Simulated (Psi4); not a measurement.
# C7H8OSi (SMILES C1=C[C@H]2C=C[Si@H](C=C2)O1), run twice

Wanted: the energy of C7H8OSi, MP3/3-21G (DKH3, density fitting, density fitting for correlation).

The results are computed with Psi4 1.11.

7 further runs of the same task are left out: 3 that didn't finish, 4 set aside as unsound or not needed.

## Step 1: The molecule

C7H8OSi has 17 atoms, charge 0, and is taken as a singlet. As SMILES, `C1=C[C@H]2C=C[Si@H](C=C2)O1`. The coordinates come from a GFN2-xTB relaxation.

Some bond lengths: C1–C2 1.327 Å, C2–C3 1.520 Å, C3–C4 1.510 Å, C4–C5 1.328 Å, C5–Si6 1.881 Å, Si6–C7 1.881 Å, C3–C8 1.510 Å, C7–C8 1.328 Å, C1–O9 1.347 Å, Si6–O9 1.655 Å, C1–H10 1.085 Å, C2–H11 1.079 Å, C3–H12 1.093 Å, C4–H13 1.084 Å, C5–H14 1.080 Å, Si6–H15 1.447 Å. Some angles: C1–C2–C3 126.8°, C2–C1–O9 127.9°, C2–C3–C4 108.9°, C2–C3–C8 108.9°, C4–C3–C8 113.4°, C3–C4–C5 122.1°, C4–C5–Si6 113.5°, C5–Si6–C7 99.1°, C5–Si6–O9 105.1°, C7–Si6–O9 105.1°.

## Step 2: Try one

c7h8osi.xyz reads:

```xyz
17
C7H8OSi
C     -0.712480    -1.787710     0.000000
C     -1.463190    -0.692980     0.000000
C     -0.974110     0.746540     0.000000
C     -0.182880     0.993460     1.262520
C      1.043590     0.513140     1.431360
Si     1.636060    -0.553320     0.000000
C      1.043590     0.513140    -1.431360
C     -0.182880     0.993460    -1.262520
O      0.632490    -1.869280     0.000000
H     -1.174010    -2.769640     0.000000
H     -2.533590    -0.830010     0.000000
H     -1.852770     1.397450     0.000000
H     -0.688340     1.569390     2.028920
H      1.581610     0.700160     2.348370
H      2.933610    -1.193370     0.000000
H      1.581610     0.700160    -2.348370
H     -0.688340     1.569390    -2.028920
```

job.py reads:

```python
import psi4

psi4.set_memory(3300000000)
psi4.set_num_threads(1)
psi4.set_output_file('c7h8osi.out', False)

with open('c7h8osi.xyz') as f:
    atoms = ''.join(f.readlines()[2:])
m = psi4.geometry('0 1\n' + atoms + 'symmetry c1\nno_reorient\nno_com')

psi4.set_options({
    'reference': 'rhf',
    'freeze_core': 'true',
    'mp_type': 'df',
    'ints_tolerance': 0.0001,
    'scf_type': 'direct',
    'maxiter': 50,
    'relativistic': 'dkh',
    'dkh_order': 3,
})

energy_value = psi4.energy('mp3/3-21G')
print(f'total energy {energy_value:.8f} hartree = {energy_value * 27.211386:.5f} eV')
```

Run with:

```bash
python job.py
```

c7h8osi.out:

```text
[...]
  Running in c1 symmetry.
[...]
  Nuclear repulsion =  520.892739533464123
[...]
  Multiplicity = 1
[...]
  Nalpha       = 36
  Nbeta        = 36
[...]
    Number of basis functions: 101
[...]
   @DF-RHF iter   1:  -630.59693090779433   -6.23403e-01   4.34730e-03 ADIIS/DIIS
[...]
   @RHF iter  23:  -630.71465673225771   -5.68434e-12   5.96967e-09 DIIS
[...]
    Orbital Energies [Eh]
    ---------------------
    Doubly Occupied:
       1A    -68.516529     2A    -20.474036     3A    -11.240259
       4A    -11.196249     5A    -11.195671     6A    -11.195546
       7A    -11.169263     8A    -11.159159     9A    -11.158807
      10A     -6.167066    11A     -4.239442    12A     -4.237634
      13A     -4.237172    14A     -1.381007    15A     -1.136746
      16A     -1.032055    17A     -1.027637    18A     -0.927770
      19A     -0.827357    20A     -0.772373    21A     -0.718898
      22A     -0.702486    23A     -0.681820    24A     -0.642908
      25A     -0.618693    26A     -0.593814    27A     -0.567427
      28A     -0.558015    29A     -0.536148    30A     -0.515307
      31A     -0.490836    32A     -0.453109    33A     -0.426989
      34A     -0.373368    35A     -0.363076    36A     -0.314041
[...]
  @RHF Final Energy:  -630.71465673225771
   => Energetics <=
    Nuclear Repulsion Energy =            520.8927395334641233
    One-Electron Energy =               -1899.5173735241050963
    Two-Electron Energy =                 747.9099772583833783
    Total Energy =                       -630.7146567322577084
[...]
 Multipole Moments:
 ------------------------------------------------------------------------------------
     Multipole            Electronic (a.u.)      Nuclear  (a.u.)        Total (a.u.)
 ------------------------------------------------------------------------------------
 L = 1.  Multiply by 2.5417464519 to convert [e a0] to [Debye]
 Dipole X            :        -35.4055488           35.0626966           -0.3428522
 Dipole Y            :         26.8689584          -26.2348599            0.6340985
 Dipole Z            :          0.0000000            0.0000000            0.0000000
 Magnitude           :                                                    0.7208526
[...]
	DF-MP2 Total Energy (a.u.)         :  -631.49120822494172
[...]
	DF-MP3 Total Energy (a.u.)         :  -631.52487360903501
[...]
```

On the terminal:

```text
total energy -631.52487361 hartree = -17184.66710 eV
```

It took 9 s on 1 thread of Intel Xeon Platinum 8488C (Sapphire Rapids), shared host; peak memory 0.32 GiB.

## Step 3: Reading the log

The program ended normally, but the settings are unsound, so its numbers aren't properties of the molecule.

What is wrong: the screening of the two-electron integrals is far too loose. Among its listed settings the sound run differs in this, and the input shows the rest: integrals df in place of direct; integral approximation program's default in place of none.

## Step 4: Second attempt

c7h8osi.xyz is that of step 2.

run.py reads:

```python
import psi4

psi4.set_memory(3300000000)
psi4.set_num_threads(1)
psi4.core.set_output_file('run.log', False)

with open('c7h8osi.xyz') as f:
    atoms = ''.join(f.readlines()[2:])
m = psi4.geometry('0 1\n' + atoms + 'symmetry c1\nno_reorient\nno_com')

psi4.set_options({
    'reference': 'rhf',
    'freeze_core': 'true',
    'mp_type': 'df',
    'relativistic': 'dkh',
    'dkh_order': 3,
})

e = psi4.energy('mp3/3-21G', molecule=m)
print('E =', round(e, 9))
```

Run with:

```bash
python run.py
```

run.log:

```text
[...]
  Running in c1 symmetry.
[...]
  Nuclear repulsion =  520.892739533464123
[...]
  Multiplicity = 1
[...]
  Nalpha       = 36
  Nbeta        = 36
[...]
    Number of basis functions: 101
[...]
   @DF-RHF iter   1:  -630.59707953761074   -6.23546e-01   4.34726e-03 ADIIS/DIIS
[...]
   @DF-RHF iter  13:  -630.71287753094657   -5.00222e-12   2.64171e-09 DIIS
[...]
    Orbital Energies [Eh]
    ---------------------
    Doubly Occupied:
       1A    -68.516359     2A    -20.473695     3A    -11.240039
       4A    -11.195614     5A    -11.195548     6A    -11.195236
       7A    -11.168244     8A    -11.158579     9A    -11.158059
      10A     -6.167244    11A     -4.239640    12A     -4.237880
      13A     -4.237458    14A     -1.381219    15A     -1.136851
      16A     -1.029670    17A     -1.026407    18A     -0.929200
      19A     -0.828338    20A     -0.773247    21A     -0.719129
      22A     -0.701230    23A     -0.681826    24A     -0.641743
      25A     -0.618128    26A     -0.593108    27A     -0.566313
      28A     -0.558320    29A     -0.536114    30A     -0.515381
      31A     -0.490750    32A     -0.452082    33A     -0.427069
      34A     -0.373339    35A     -0.362851    36A     -0.314064
[...]
  @DF-RHF Final Energy:  -630.71287753094657
   => Energetics <=
    Nuclear Repulsion Energy =            520.8927395334641233
    One-Electron Energy =               -1899.5312862560390386
    Two-Electron Energy =                 747.9256691916284581
    Total Energy =                       -630.7128775309465709
[...]
 Multipole Moments:
 ------------------------------------------------------------------------------------
     Multipole            Electronic (a.u.)      Nuclear  (a.u.)        Total (a.u.)
 ------------------------------------------------------------------------------------
 L = 1.  Multiply by 2.5417464519 to convert [e a0] to [Debye]
 Dipole X            :        -35.3789094           35.0626966           -0.3162127
 Dipole Y            :         26.8596187          -26.2348599            0.6247588
 Dipole Z            :          0.0000000            0.0000000            0.0000000
 Magnitude           :                                                    0.7002243
[...]
	DF-MP2 Total Energy (a.u.)         :  -631.48915973932060
[...]
	DF-MP3 Total Energy (a.u.)         :  -631.52289238679521
[...]
```

Standard output:

```text
E = -631.522892387
```

Run time: 6.9 s. Hardware: 1 thread of Intel Xeon Platinum 8488C (Sapphire Rapids), shared host; peak memory 0.31 GiB.

## Step 5: Summary of results

At MP3/3-21G (DKH3, density fitting, density fitting for correlation):

```
                                    quantity          value
                                total energy  -631.52289 Eh
         HOMO energy (Hartree–Fock orbitals)       -8.55 eV
         LUMO energy (Hartree–Fock orbitals)        3.19 eV
       HOMO–LUMO gap (Hartree–Fock orbitals)       11.74 eV
correlation energy (13 core orbitals frozen)     -810.0 mEh
```

**Reading.** The first attempt's energy was -0.054 eV off this one.
